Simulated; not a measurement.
# Si3P2: one candidate of a structure search

Where does this trial cell of Si3P2 go when cell and atoms are let free?

Program: an electronic-structure code. Level of theory: DFT PBE, scalar-relativistic, plane waves, PAW. These are calculated values, not measurements.

1 further run of the same task is left out (it didn't finish).

**1. The starting structure**

The structure is hexagonal, space group P6/mmm (No. 191). Conventional cell: a = 5.452 Å, b = 5.452 Å, c = 3.761 Å, α = 90.00°, β = 90.00°, γ = 120.00°. Si (site symmetry mmm) is surrounded by 2 P at 1.57 Å. Around P (site symmetry -6m2) lie 3 Si at 1.57 Å.

Coordinates:

```cif
data_structure
_symmetry_space_group_name_H-M 'P 1'
_symmetry_Int_Tables_number 1
_cell_length_a 5.4524
_cell_length_b 5.4524
_cell_length_c 3.7612
_cell_angle_alpha 90.000
_cell_angle_beta 90.000
_cell_angle_gamma 120.000
_cell_volume 96.83
loop_
_atom_site_label
_atom_site_type_symbol
_atom_site_fract_x
_atom_site_fract_y
_atom_site_fract_z
_atom_site_occupancy
Si1 Si 0.50000 0.00000 0.50000 1
Si2 Si 0.00000 0.50000 0.50000 1
Si3 Si 0.50000 0.50000 0.50000 1
P1 P 0.33333 0.66667 0.50000 1
P2 P 0.66667 0.33333 0.50000 1
```

A structure generator made this guess: random cell by space group and Wyckoff sites (P6/mmm, No. 191). The dimensions are guesses.

**2. A first look at the guess**

input.yaml

```yaml
crystal:
  lattice:
    - [5.45239407, 0.0, 0.0]
    - [-2.72619703, 4.72191177, 0.0]
    - [0.0, 0.0, 3.76119834]
  atoms:
    - { symbol: Si, position: [0.5, 0.0, 0.5] }
    - { symbol: Si, position: [0.0, 0.5, 0.5] }
    - { symbol: Si, position: [0.5, 0.5, 0.5] }
    - { symbol: P, position: [0.33333333, 0.66666667, 0.5] }
    - { symbol: P, position: [0.66666667, 0.33333333, 0.5] }
basis:
  ecutwfc: 420
kpoints:
  mp_grid: { grid: [6, 6, 4] }
hamiltonian:
  xc: pbe
scf:
  occupations: { method: gaussian, width: 0.1 }
  lower_state_search: "off"
output:
  forces: true
  stress: true
  eigenvalues: true
```

On the command line:

```sh
> dft run input.yaml --threads 1 --pin off --max-ram 2560MiB --backend cpu --events-out ev --progress --plain --runs-dir out
```

What it wrote (excerpt; [...] marks lines left out):

```text
Warning: RAYON_NUM_THREADS=1 ignored (pool sized by the plan → 1); use --threads N
[...]
Pseudopotentials: kind: paw
Pseudopotential: Si, paw, valence charge 4, recommended cutoff 420 eV (normal), Si.paw
Pseudopotential: P, paw, valence charge 5, recommended cutoff 420 eV (normal), P.paw
Functional definition: PBE
[...]
Crystal: 5 atoms, lattice volume = 96.835 Å³
Basis set: ecut = 420 eV, 1867 PW (Γ), exchange–correlation on 80×80×54 points (8 copies of the dense FFT grid, shifted against one another)
Bands: 16, of which v1, the nominal top of the filled ones, is band 11 counted from 1 (10 counted from 0)
Symmetry: 24 space group operations
Space group: P6/mmm (ITA 191), of the structure as read, at distance tolerance 4.6e-5 Å
k-points: 21 of 144
[...]
SCF iter   1: F=—  HF=-3372.964127 eV  |F-HF|=—  |Δ(HF+E_count)|=         —  Δρ=1.70e-2  dr2=2.98e-1  ethr=1.77e-3  ⟨swp⟩=11.0  Hψ=3170  notcnv=0
[...]
SCF iter   6: F=-3372.885932 eV  HF=-3372.885932 eV  |F-HF|=9.44e-9  |Δ(HF+E_count)|=   4.60e-7  Δρ=3.70e-6  dr2=1.31e-8  ethr=4.55e-10  ⟨swp⟩=12.3  Hψ=2452  notcnv=0
[...]
SCF converged after 6 iterations
Free energy (F): -3372.885932 eV
[...]
E sigma→0 (E₀):  -3372.881329 eV
Entropy (-TS):   -0.009206 eV (-1.841 meV/atom)
Fermi energy:    6.599237 eV
[...]
--- Forces (eV/Å), atoms counted from 1 ---
  atom   1  Si    -0.00000000     0.00000000     0.00000000
  atom   2  Si     0.00000000    -0.00000000     0.00000000
  atom   3  Si     0.00000000    -0.00000000     0.00000000
  atom   4  P     -0.00000000     0.00000000     0.00000000
  atom   5  P      0.00000000    -0.00000000     0.00000000
[...]
--- Stress (GPa, compression-positive) ---
      261.456330       0.000000       0.000000
        0.000000     261.456330       0.000000
        0.000000       0.000000      -5.587492
  P = ⅓ Tr σ = 172.4417 GPa (1724.417 kbar)
--- Band table (eV; the first three rows and the last of 21) ---
  k-point 0: bands = ["-10.8839", "-8.1077", "-4.0454", "-4.0454", "-1.1375", "-1.1375", "0.6297", "3.0310", "5.9765", "6.4703", "6.4703", "7.1519", "7.1519", "8.1390", "9.4296", "9.4296"]
[...]
```

Wall time 1.1 s (1 thread of AMD EPYC 9R45 (Zen 5), shared host); peak memory 0.4 GiB.

From the probe: pressure 172.4 GPa, largest force 0.00 eV/Å, gap on this mesh none (metal). A guess like this is first relaxed loosely on the coarse mesh.

**3. Rough relaxation on the coarse mesh**

input.yaml: that of step 2 with these lines changed.

```diff
@@ -24 +24,6 @@
   eigenvalues: true
+relax:
+  adjacent_minimum: "off"
+  f_tol: 0.04
+  max_steps: 70
+  cell: { stress_tol: 0.4 }
```

On the command line:

```sh
> dft run input.yaml --threads 1 --pin off --max-ram 2560MiB --backend cpu --events-out ev --progress --plain --runs-dir out
```

What it wrote:

```text
Warning: RAYON_NUM_THREADS=1 ignored (pool sized by the plan → 1); use --threads N
Engine: dft, x86_64-unknown-linux-gnu
[... 4 set-up lines as earlier in the session ...]
  parameter kappa = 0.804
  parameter beta = 0.06672455060314922
  exchange = pbe_x(kappa = kappa, mu = beta*pi^2/3)
  correlation = pbe_c(beta = beta)
Crystal: 5 atoms, lattice volume = 96.835 Å³
Basis set: ecut = 420 eV, 1867 PW (Γ), exchange–correlation on 80×80×54 points (8 copies of the dense FFT grid, shifted against one another)
Bands: 16, of which v1, the nominal top of the filled ones, is band 11 counted from 1 (10 counted from 0)
[... 2 set-up lines as earlier in the session ...]
k-points: 21 of 144
Non-local potential: Si, projectors of the file, l = 0: 2, l = 1: 2, l = 2: 2
Non-local potential: P, projectors of the file, l = 0: 2, l = 1: 2, l = 2: 2
PAW form: soft (Blöchl's): semilocal exchange-correlation on the pseudo side does not see the compensation charge
PAW one-centre angular grid: Si, 110 points (default); XC on 64 Gauss nodes
PAW one-centre angular grid: P, 110 points (default); XC on 64 Gauss nodes
Initial density: superposition of atomic densities (neutral atoms: chi_scale 0, normalization atom), corrected by the library's trained network
Initial wavefunctions: pseudopotential atomic-orbital guess
Functional: x = pbe(κ = 0.804, μ = 0.2195149727645171), c = pbe(β = 0.06672455060314922)
SCF iter   1: F=—  HF=-3372.964125 eV  |F-HF|=—  |Δ(HF+E_count)|=         —  Δρ=1.70e-2  dr2=2.98e-1  ethr=1.77e-3  ⟨swp⟩=11.0  Hψ=3172  notcnv=0
preconditioner: auto → none  [insulator: Δε(μ)=0.150 eV  Ē_g=9.711 eV  σ=0.100 eV  W_gap=0.68  n_scr=8 (ndim 8)  ℏωp=17.7 eV  f_vac=0.047  D(μ)=0.84/eV (n_scr^D=0)  ε∞_Penn≈4.3]
SCF iter   2: F=—  HF=-3372.876509 eV  |F-HF|=—  |Δ(HF+E_count)|=   8.76e-2  Δρ=6.11e-3  dr2=2.69e-2  ethr=1.35e-3  ⟨swp⟩=3.7  Hψ=823  notcnv=0  defer=7
preconditioner: auto → LDOS  [metal: Δε(μ)=0.093 eV  Ē_g=9.681 eV  σ=0.100 eV  W_gap=0.45  n_scr=8 (ndim 8)  ℏωp=17.7 eV  f_vac=0.050  D(μ)=1.40/eV (n_scr^D=6)  β→1.0]
SCF iter   3: F=—  HF=-3372.885273 eV  |F-HF|=—  |Δ(HF+E_count)|=   8.76e-3  Δρ=7.11e-4  dr2=6.49e-4  ethr=1.22e-4  ⟨swp⟩=2.2  Hψ=650  notcnv=0  defer=7
SCF iter   4: F=—  HF=-3372.885949 eV  |F-HF|=—  |Δ(HF+E_count)|=   6.76e-4  Δρ=1.75e-4  dr2=2.66e-5  ethr=2.95e-6  ⟨swp⟩=2.9  Hψ=637  notcnv=0  defer=7
SCF iter   5: F=—  HF=-3372.885931 eV  |F-HF|=—  |Δ(HF+E_count)|=   1.74e-5  Δρ=1.72e-5  dr2=4.56e-7  ethr=1.21e-7  ⟨swp⟩=3.0  Hψ=658  notcnv=0  defer=7
SCF iter   6: F=-3372.885932 eV  HF=-3372.885932 eV  |F-HF|=9.42e-9  |Δ(HF+E_count)|=   4.60e-7  Δρ=3.70e-6  dr2=1.30e-8  ethr=4.55e-10  ⟨swp⟩=12.3  Hψ=2457  notcnv=0
SCF 1 converged in 6 iterations: F = -3372.885932 eV  dr2 = 1.30e-8
relax step   1: F+E_penalty+E_count = -3372.88593188 eV  Δ(F+E_penalty+E_count) = +0.000e0 eV  max|allowed force component| = 5.181e-17 eV/Å  Δτ_max = 0.0000 Å  P = +172.442 GPa  Ω = 96.835 Å³  (6 SCF iters, dr2 threshold 1.00e-7 eV, accepted)
Crystal: 5 atoms, lattice volume = 106.363 Å³
Basis set: ecut = 420 eV, 2101 PW (Γ), exchange–correlation on 80×80×54 points (8 copies of the dense FFT grid, shifted against one another)
Initial density: handed on by an earlier stage of this run
Initial wavefunctions: those handed on with the density
iter 1 solved again at ethr=3.08e-3 eV; its pass at ethr=3.10e-3 eV (dr2=6.78e-1 eV) is discarded
SCF iter   1: F=—  HF=-3386.312853 eV  |F-HF|=—  |Δ(HF+E_count)|=         —  Δρ=1.93e-2  dr2=6.84e-1  ethr=3.08e-3  ⟨swp⟩=1.1  Hψ=2576  notcnv=0
preconditioner: auto → LDOS  [insulator: Δε(μ)=0.156 eV  Ē_g=9.163 eV  σ=0.100 eV  W_gap=0.70  n_scr=8 (ndim 8)  ℏωp=16.9 eV  f_vac=0.086  D(μ)=0.97/eV (n_scr^D=6)  ε∞_Penn≈4.4  β→1.0]
SCF iter   2: F=—  HF=-3386.085119 eV  |F-HF|=—  |Δ(HF+E_count)|=   2.28e-1  Δρ=9.66e-3  dr2=1.52e-1  ethr=3.08e-3  ⟨swp⟩=3.3  Hψ=784  notcnv=0
SCF iter   3: F=—  HF=-3386.033984 eV  |F-HF|=—  |Δ(HF+E_count)|=   5.11e-2  Δρ=7.00e-4  dr2=1.05e-3  ethr=6.90e-4  ⟨swp⟩=3.7  Hψ=947  notcnv=0  defer=11
SCF iter   4: F=—  HF=-3386.034018 eV  |F-HF|=—  |Δ(HF+E_count)|=   3.44e-5  Δρ=1.14e-4  dr2=1.07e-5  ethr=4.76e-6  ⟨swp⟩=2.8  Hψ=590  notcnv=0  defer=11
SCF iter   5: F=—  HF=-3386.034001 eV  |F-HF|=—  |Δ(HF+E_count)|=   1.75e-5  Δρ=1.46e-5  dr2=4.15e-7  ethr=2.27e-9  ⟨swp⟩=13.0  Hψ=2466  notcnv=0
SCF iter   6: F=-3386.034001 eV  HF=-3386.034001 eV  |F-HF|=6.99e-9  |Δ(HF+E_count)|=   2.39e-7  Δρ=2.22e-6  dr2=8.70e-9  ethr=1.89e-9  ⟨swp⟩=3.4  Hψ=1422  notcnv=0
SCF 2 converged in 6 iterations: F = -3386.034001 eV  dr2 = 8.70e-9
relax step   2: F+E_penalty+E_count = -3386.03400090 eV  Δ(F+E_penalty+E_count) = -1.315e1 eV  max|allowed force component| = 1.258e-16 eV/Å  Δτ_max = 0.0000 Å  P = +117.959 GPa  Ω = 106.363 Å³  energy of the carried Pulay correction = -3.067e-3 eV  (6 SCF iters, dr2 threshold 5.00e-7 eV, accepted)
Crystal: 5 atoms, lattice volume = 116.257 Å³
Basis set: ecut = 420 eV, 2281 PW (Γ), exchange–correlation on 80×80×54 points (8 copies of the dense FFT grid, shifted against one another)
iter 1 solved again at ethr=2.52e-3 eV; its pass at ethr=3.10e-3 eV (dr2=5.55e-1 eV) is discarded
SCF iter   1: F=—  HF=-3395.572806 eV  |F-HF|=—  |Δ(HF+E_count)|=         —  Δρ=1.67e-2  dr2=5.60e-1  ethr=2.52e-3  ⟨swp⟩=1.0  Hψ=2579  notcnv=0
preconditioner: auto → LDOS  [metal: Δε(μ)=0.098 eV  Ē_g=8.841 eV  σ=0.100 eV  W_gap=0.49  n_scr=8 (ndim 8)  ℏωp=16.2 eV  f_vac=0.101  D(μ)=1.68/eV (n_scr^D=6)  β→1.0]
SCF iter   2: F=—  HF=-3395.363478 eV  |F-HF|=—  |Δ(HF+E_count)|=   2.09e-1  Δρ=7.47e-3  dr2=7.38e-2  ethr=2.52e-3  ⟨swp⟩=3.0  Hψ=749  notcnv=0
SCF iter   3: F=—  HF=-3395.343136 eV  |F-HF|=—  |Δ(HF+E_count)|=   2.03e-2  Δρ=7.10e-4  dr2=1.22e-3  ethr=3.36e-4  ⟨swp⟩=2.9  Hψ=894  notcnv=0  defer=12
SCF iter   4: F=—  HF=-3395.343165 eV  |F-HF|=—  |Δ(HF+E_count)|=   2.89e-5  Δρ=1.35e-4  dr2=1.98e-5  ethr=5.54e-6  ⟨swp⟩=2.5  Hψ=563  notcnv=0  defer=12
SCF iter   5: F=—  HF=-3395.343178 eV  |F-HF|=—  |Δ(HF+E_count)|=   1.31e-5  Δρ=2.48e-5  dr2=5.76e-7  ethr=8.98e-8  ⟨swp⟩=2.2  Hψ=573  notcnv=0  defer=12
SCF iter   6: F=-3395.343179 eV  HF=-3395.343179 eV  |F-HF|=5.68e-9  |Δ(HF+E_count)|=   7.89e-7  Δρ=4.24e-6  dr2=3.00e-8  ethr=2.27e-9  ⟨swp⟩=10.7  Hψ=2063  notcnv=0
SCF 3 converged in 6 iterations: F = -3395.343179 eV  dr2 = 3.00e-8
relax step   3: F+E_penalty+E_count = -3395.34317898 eV  Δ(F+E_penalty+E_count) = -9.309e0 eV  max|allowed force component| = 1.258e-16 eV/Å  Δτ_max = 0.0000 Å  P = +78.431 GPa  Ω = 116.257 Å³  energy of the carried Pulay correction = -6.013e-3 eV  (6 SCF iters, dr2 threshold 5.00e-7 eV, accepted)
[... from here on, the SCF cycles and remarks between the steps are left out ...]
relax step   4: F+E_penalty+E_count = -3401.71536641 eV  Δ(F+E_penalty+E_count) = -6.372e0 eV  max|allowed force component| = 1.258e-16 eV/Å  Δτ_max = 0.0000 Å  P = +50.077 GPa  Ω = 126.476 Å³  energy of the carried Pulay correction = -8.839e-3 eV  (6 SCF iters, dr2 threshold 5.00e-7 eV, accepted)
relax step   5: F+E_penalty+E_count = -3406.02566699 eV  Δ(F+E_penalty+E_count) = -4.310e0 eV  max|allowed force component| = 1.258e-16 eV/Å  Δτ_max = 0.0000 Å  P = +31.106 GPa  Ω = 132.862 Å³  energy of the carried Pulay correction = -1.100e-2 eV  (6 SCF iters, dr2 threshold 5.00e-7 eV, accepted)
relax step   6: F+E_penalty+E_count = -3408.63419988 eV  Δ(F+E_penalty+E_count) = -2.609e0 eV  max|allowed force component| = 5.366e-17 eV/Å  Δτ_max = 0.0000 Å  P = +17.907 GPa  Ω = 143.553 Å³  energy of the carried Pulay correction = -1.367e-2 eV  (7 SCF iters, dr2 threshold 5.00e-7 eV, accepted)
relax step   7: F+E_penalty+E_count = -3410.28963297 eV  Δ(F+E_penalty+E_count) = -1.655e0 eV  max|allowed force component| = 1.628e-16 eV/Å  Δτ_max = 0.0000 Å  P = +10.508 GPa  Ω = 147.577 Å³  energy of the carried Pulay correction = -1.535e-2 eV  (6 SCF iters, dr2 threshold 5.00e-7 eV, accepted)
relax step   8: F+E_penalty+E_count = -3411.36141695 eV  Δ(F+E_penalty+E_count) = -1.072e0 eV  max|allowed force component| = 1.110e-16 eV/Å  Δτ_max = 0.0000 Å  P = +4.682 GPa  Ω = 152.730 Å³  energy of the carried Pulay correction = -1.709e-2 eV  (6 SCF iters, dr2 threshold 5.00e-7 eV, accepted)
relax step   9: F+E_penalty+E_count = -3412.24918246 eV  Δ(F+E_penalty+E_count) = -8.878e-1 eV  max|allowed force component| = 2.591e-16 eV/Å  Δτ_max = 0.0000 Å  P = +0.688 GPa  Ω = 150.695 Å³  energy of the carried Pulay correction = -1.745e-2 eV  (7 SCF iters, dr2 threshold 5.00e-7 eV, accepted)
relax step  10: F+E_penalty+E_count = -3413.36045542 eV  Δ(F+E_penalty+E_count) = -1.111e0 eV  max|allowed force component| = 1.295e-16 eV/Å  Δτ_max = 0.0000 Å  P = -0.928 GPa  Ω = 146.218 Å³  energy of the carried Pulay correction = -1.725e-2 eV  (5 SCF iters, dr2 threshold 5.00e-7 eV, accepted)
relax step  11: F+E_penalty+E_count = -3414.32561905 eV  Δ(F+E_penalty+E_count) = -9.652e-1 eV  max|allowed force component| = 7.401e-17 eV/Å  Δτ_max = 0.0000 Å  P = -1.489 GPa  Ω = 139.133 Å³  energy of the carried Pulay correction = -1.636e-2 eV  (6 SCF iters, dr2 threshold 5.00e-7 eV, accepted)
relax step  12: F+E_penalty+E_count = -3415.05756651 eV  Δ(F+E_penalty+E_count) = -7.319e-1 eV  max|allowed force component| = 6.476e-17 eV/Å  Δτ_max = 0.0000 Å  P = +0.131 GPa  Ω = 131.294 Å³  energy of the carried Pulay correction = -1.516e-2 eV  (7 SCF iters, dr2 threshold 5.00e-7 eV, accepted)
relax step  13: F+E_penalty+E_count = -3415.07347012 eV  Δ(F+E_penalty+E_count) = -1.590e-2 eV  max|allowed force component| = 1.850e-17 eV/Å  Δτ_max = 0.0000 Å  P = +2.162 GPa  Ω = 128.282 Å³  energy of the carried Pulay correction = -1.486e-2 eV  (7 SCF iters, dr2 threshold 5.00e-7 eV, accepted)
relax step  14: F+E_penalty+E_count = -3415.13039742 eV  Δ(F+E_penalty+E_count) = -5.693e-2 eV  max|allowed force component| = 2.220e-17 eV/Å  Δτ_max = 0.0000 Å  P = +0.301 GPa  Ω = 131.072 Å³  energy of the carried Pulay correction = -1.539e-2 eV  (5 SCF iters, dr2 threshold 5.00e-7 eV, accepted)
relax step  15: F+E_penalty+E_count = -3415.13139357 eV  Δ(F+E_penalty+E_count) = -9.961e-4 eV  max|allowed force component| = 2.868e-17 eV/Å  Δτ_max = 0.0000 Å  P = -0.023 GPa  Ω = 131.628 Å³  energy of the carried Pulay correction = -1.551e-2 eV  (5 SCF iters, dr2 threshold 5.00e-7 eV, accepted)
relax step  16: F+E_penalty+E_count = -3415.69379900 eV  Δ(F+E_penalty+E_count) = -5.624e-1 eV  max|allowed force component| = 1.850e-17 eV/Å  Δτ_max = 0.0000 Å  P = +2.075 GPa  Ω = 131.628 Å³  stress off target by 3.09e0 GPa  SCF on the basis re-selected at this cell (its energy is not comparable with the rows above)  (7 SCF iters)
relax step  17: F+E_penalty+E_count = -3415.72920234 eV  Δ(F+E_penalty+E_count) = -3.540e-2 eV  max|allowed force component| = 8.697e-17 eV/Å  Δτ_max = 0.0000 Å  P = +0.667 GPa  Ω = 134.677 Å³  energy of the carried Pulay correction = -3.539e-4 eV  (6 SCF iters, dr2 threshold 5.00e-7 eV, accepted)
relax step  18: F+E_penalty+E_count = -3415.73471797 eV  Δ(F+E_penalty+E_count) = -5.516e-3 eV  max|allowed force component| = 3.701e-17 eV/Å  Δτ_max = 0.0000 Å  P = -0.036 GPa  Ω = 136.438 Å³  energy of the carried Pulay correction = -6.042e-4 eV  (5 SCF iters, dr2 threshold 5.00e-7 eV, accepted)
iter 1 solved again at ethr=2.13e-7 eV; its pass at ethr=3.10e-3 eV (dr2=4.68e-5 eV) is discarded
SCF iter   1: F=—  HF=-3415.735353 eV  |F-HF|=—  |Δ(HF+E_count)|=         —  Δρ=2.54e-5  dr2=3.15e-7  ethr=2.13e-7  ⟨swp⟩=3.9  Hψ=3718  notcnv=0
preconditioner: auto → Resta (q_TF=auto, 2.013 Å⁻¹)  ε∞=4.6  [insulator: Δε(μ)=0.308 eV  Ē_g=7.833 eV  σ=0.100 eV  W_gap=0.78  n_scr=18 (ndim 8)  ℏωp=14.9 eV  f_vac=0.193  D(μ)=0.35/eV (n_scr^D=0)  ε∞_Penn≈4.6]
SCF iter   2: F=—  HF=-3415.735345 eV  |F-HF|=—  |Δ(HF+E_count)|=   8.66e-6  Δρ=1.37e-5  dr2=1.49e-7  ethr=1.43e-9  ⟨swp⟩=2.6  Hψ=614  notcnv=0
SCF iter   3: F=—  HF=-3415.735346 eV  |F-HF|=—  |Δ(HF+E_count)|=   1.34e-6  Δρ=2.74e-6  dr2=1.26e-8  ethr=6.79e-10  ⟨swp⟩=2.9  Hψ=633  notcnv=0
SCF iter   4: F=-3415.735346 eV  HF=-3415.735346 eV  |F-HF|=7.19e-11  |Δ(HF+E_count)|=   3.21e-8  Δρ=7.41e-7  dr2=1.58e-9  ethr=1.45e-11  ⟨swp⟩=8.7  Hψ=1893  notcnv=0
SCF 19 converged in 4 iterations: F = -3415.735346 eV  dr2 = 1.58e-9
relax step  19: F+E_penalty+E_count = -3415.73534602 eV  Δ(F+E_penalty+E_count) = -6.280e-4 eV  max|allowed force component| = 3.238e-17 eV/Å  Δτ_max = 0.0000 Å  P = -0.036 GPa  Ω = 136.438 Å³  stress off target by 4.86e-2 GPa  SCF on the basis re-selected at this cell (its energy is not comparable with the rows above)  (4 SCF iters)
basis re-selected at this cell: Δ(F+E_penalty+E_count) = -6.280e-4 eV, ΔP = +0.000 GPa vs the last step (what re-selecting the basis moved, of the pressure what is left beyond the Pulay correction that the steps carried, after the strain that the cell walked since its last selection, with what the two solves' SCF thresholds leave and, on support functions, any second-order correction that the steps lacked; it is no measure of the basis error at this ecutwfc). This SCF's stress stands 4.86e-2 GPa from its target on what of the cell is left free (relax.cell.stress_tol is 4.00e-1 GPa) and its largest allowed force component is 3.24e-17 eV/Å (relax.f_tol is 4.00e-2 eV/Å): within both
SCF converged after 4 iterations
Free energy (F): -3415.735346 eV
Harris-Foulkes:  -3415.735346 eV  (|F-HF|=7.19e-11)
Internal energy: -3415.733612 eV  (E = F + TS)
E sigma→0 (E₀):  -3415.734479 eV
Entropy (-TS):   -0.001734 eV (-0.347 meV/atom)
Fermi energy:    3.322947 eV
--- Per-component energies (eV) ---
  E_band       = -43.993792
  E_kinetic    = 261.397569
  E_local      = -745.938414  (includes V_loc(G=0)·N_el)
  E_nonlocal   = 143.746379
  E_hartree    = 289.351852
  E_xc         = -287.708410
  E_vxc        = -260.599367  (∫ρ·V_xc dr)
  E_paw        = -2675.709441  (= ΣΔE_a)
  E_vpaw       = -21.304716  (= ΣTr[D̂ρ^β])
  E_aug_tail   = 0.000027  (compensation charges beyond the density's cutoff)
  E_ewald      = -400.873175
  E_smearing   = -0.001734  (= −TS)
  E_closure    = 0.000000  (closes the sum)
  Σ components = -3415.735346   (vs F -3415.735346, Δ=0.00e0)
--- Forces (eV/Å), atoms counted from 1 ---
  atom   1  Si     0.00000000     0.00000000     0.00000000
  atom   2  Si     0.00000000     0.00000000     0.00000000
  atom   3  Si     0.00000000    -0.00000000     0.00000000
  atom   4  P     -0.00000000     0.00000000     0.00000000
  atom   5  P      0.00000000    -0.00000000     0.00000000
  max |Σ_I F_I| component: 1.39e-17 eV/Å
--- Stress (GPa, compression-positive) ---
       -0.048638       0.000000       0.000000
        0.000000      -0.048638       0.000000
        0.000000       0.000000      -0.011293
  P = ⅓ Tr σ = -0.0362 GPa (-0.362 kbar)
--- Band table (eV; the first three rows and the last of 21) ---
  k-point 0: bands = ["-10.3206", "-9.2669", "-6.5838", "-6.5838", "-2.4881", "-2.4881", "-2.1936", "1.6883", "1.6883", "2.9540", "2.9540", "3.2366", "6.4642", "6.7009", "8.1247", "8.1247"]
  k-point 1: bands = ["-8.9688", "-7.9502", "-5.2017", "-5.2017", "-1.3092", "-1.3092", "-0.8266", "2.4398", "2.9849", "2.9849", "3.2691", "3.5769", "3.5769", "4.5315", "6.7176", "6.7176"]
  k-point 2: bands = ["-6.0962", "-5.2475", "-3.0170", "-1.9487", "-1.9487", "-1.8117", "-0.1377", "-0.1377", "0.7237", "0.7237", "2.8413", "3.7687", "5.6798", "5.6798", "6.4527", "6.4527"]
  k-point 20: bands = ["-5.7414", "-5.7414", "-2.5838", "-2.5838", "-1.9764", "-0.7617", "-0.7617", "-0.1460", "0.8580", "1.3170", "1.3170", "4.8610", "5.1472", "5.1472", "6.8611", "6.8611"]
--- Relaxed structure (17 steps of the walk, 17 accepted, 2 SCFs on fresh bases) ---
  F+E_penalty+E_count = -3415.73534602 eV   max|allowed force component| = 3.238e-17 eV/Å   (the final SCF, on the basis selected at the relaxed cell)
  cell:  # Å, volume = 136.4379 Å³
    - [7.948519835001174, -4.208316663449786e-9, 0.0]
    - [-3.974259913856078, 6.883620101699668, 0.0]
    - [0.0, 0.0, 2.493628989969436]
  atoms:
    - { symbol: Si, position: [0.5000000000000001, 0.0, 0.5000000000000001] }
    - { symbol: Si, position: [0.0, 0.5000000000000001, 0.5000000000000001] }
    - { symbol: Si, position: [0.5000000000000001, 0.5000000000000001, 0.5000000000000001] }
    - { symbol: P, position: [0.3333333333333333, 0.6666666666666667, 0.5000000000000001] }
    - { symbol: P, position: [0.6666666666666667, 0.3333333333333334, 0.5000000000000001] }
```

Run time: 21 s. Hardware: 1 thread of AMD EPYC 9R45 (Zen 5), shared host; peak memory 0.44 GiB.

Step by step:

| step | E - E(step 1) (eV/cell) | largest force component (eV/Å) | pressure (GPa) | volume (Å³) |
| --- | --- | --- | --- | --- |
| 1 | 0.0000 | 0.0000 | 172.44 | 96.83 |
| 2 | -13.1481 | 0.0000 | 117.96 | 106.36 |
| 3 | -22.4572 | 0.0000 | 78.43 | 116.26 |
| 4 | -28.8294 | 0.0000 | 50.08 | 126.48 |
| 5 | -33.1397 | 0.0000 | 31.11 | 132.86 |
| 6 | -35.7483 | 0.0000 | 17.91 | 143.55 |
| 7 | -37.4037 | 0.0000 | 10.51 | 147.58 |
| 8 | -38.4755 | 0.0000 | 4.68 | 152.73 |
| 9 | -39.3632 | 0.0000 | 0.69 | 150.70 |
| 10 | -40.4745 | 0.0000 | -0.93 | 146.22 |
| 11 | -41.4397 | 0.0000 | -1.49 | 139.13 |
| 12 | -42.1716 | 0.0000 | 0.13 | 131.29 |
| 13 | -42.1875 | 0.0000 | 2.16 | 128.28 |
| 14 | -42.2445 | 0.0000 | 0.30 | 131.07 |
| 15 | -42.2455 | 0.0000 | -0.02 | 131.63 |
| 16 | -42.8079 | 0.0000 | 2.08 | 131.63 |
| 17 | -42.8433 | 0.0000 | 0.67 | 134.68 |
| 18 | -42.8488 | 0.0000 | -0.04 | 136.44 |
| 19 | -42.8494 | 0.0000 | -0.04 | 136.44 |

Step 1 is the start. Steps 16, 19 each repeat the geometry before them on a plane-wave basis chosen anew, so the energy can jump there without any move.

|  | before | after | change |
| --- | --- | --- | --- |
| a (Å) | 5.452 | 7.949 | +45.8 % |
| b (Å) | 5.452 | 7.949 | +45.8 % |
| c (Å) | 3.761 | 2.494 | -33.7 % |
| volume (Å³/atom) | 19.37 | 27.29 | +40.9 % |
| shortest distance (Å) | 1.574 | 2.295 | +45.8 % |
| space group (0.01 Å) | P6/mmm | P6/mmm | same |

Forces and stress were held to the start's 24 operations: a distortion of lower symmetry was not tested.

[end of part 1 of 2]
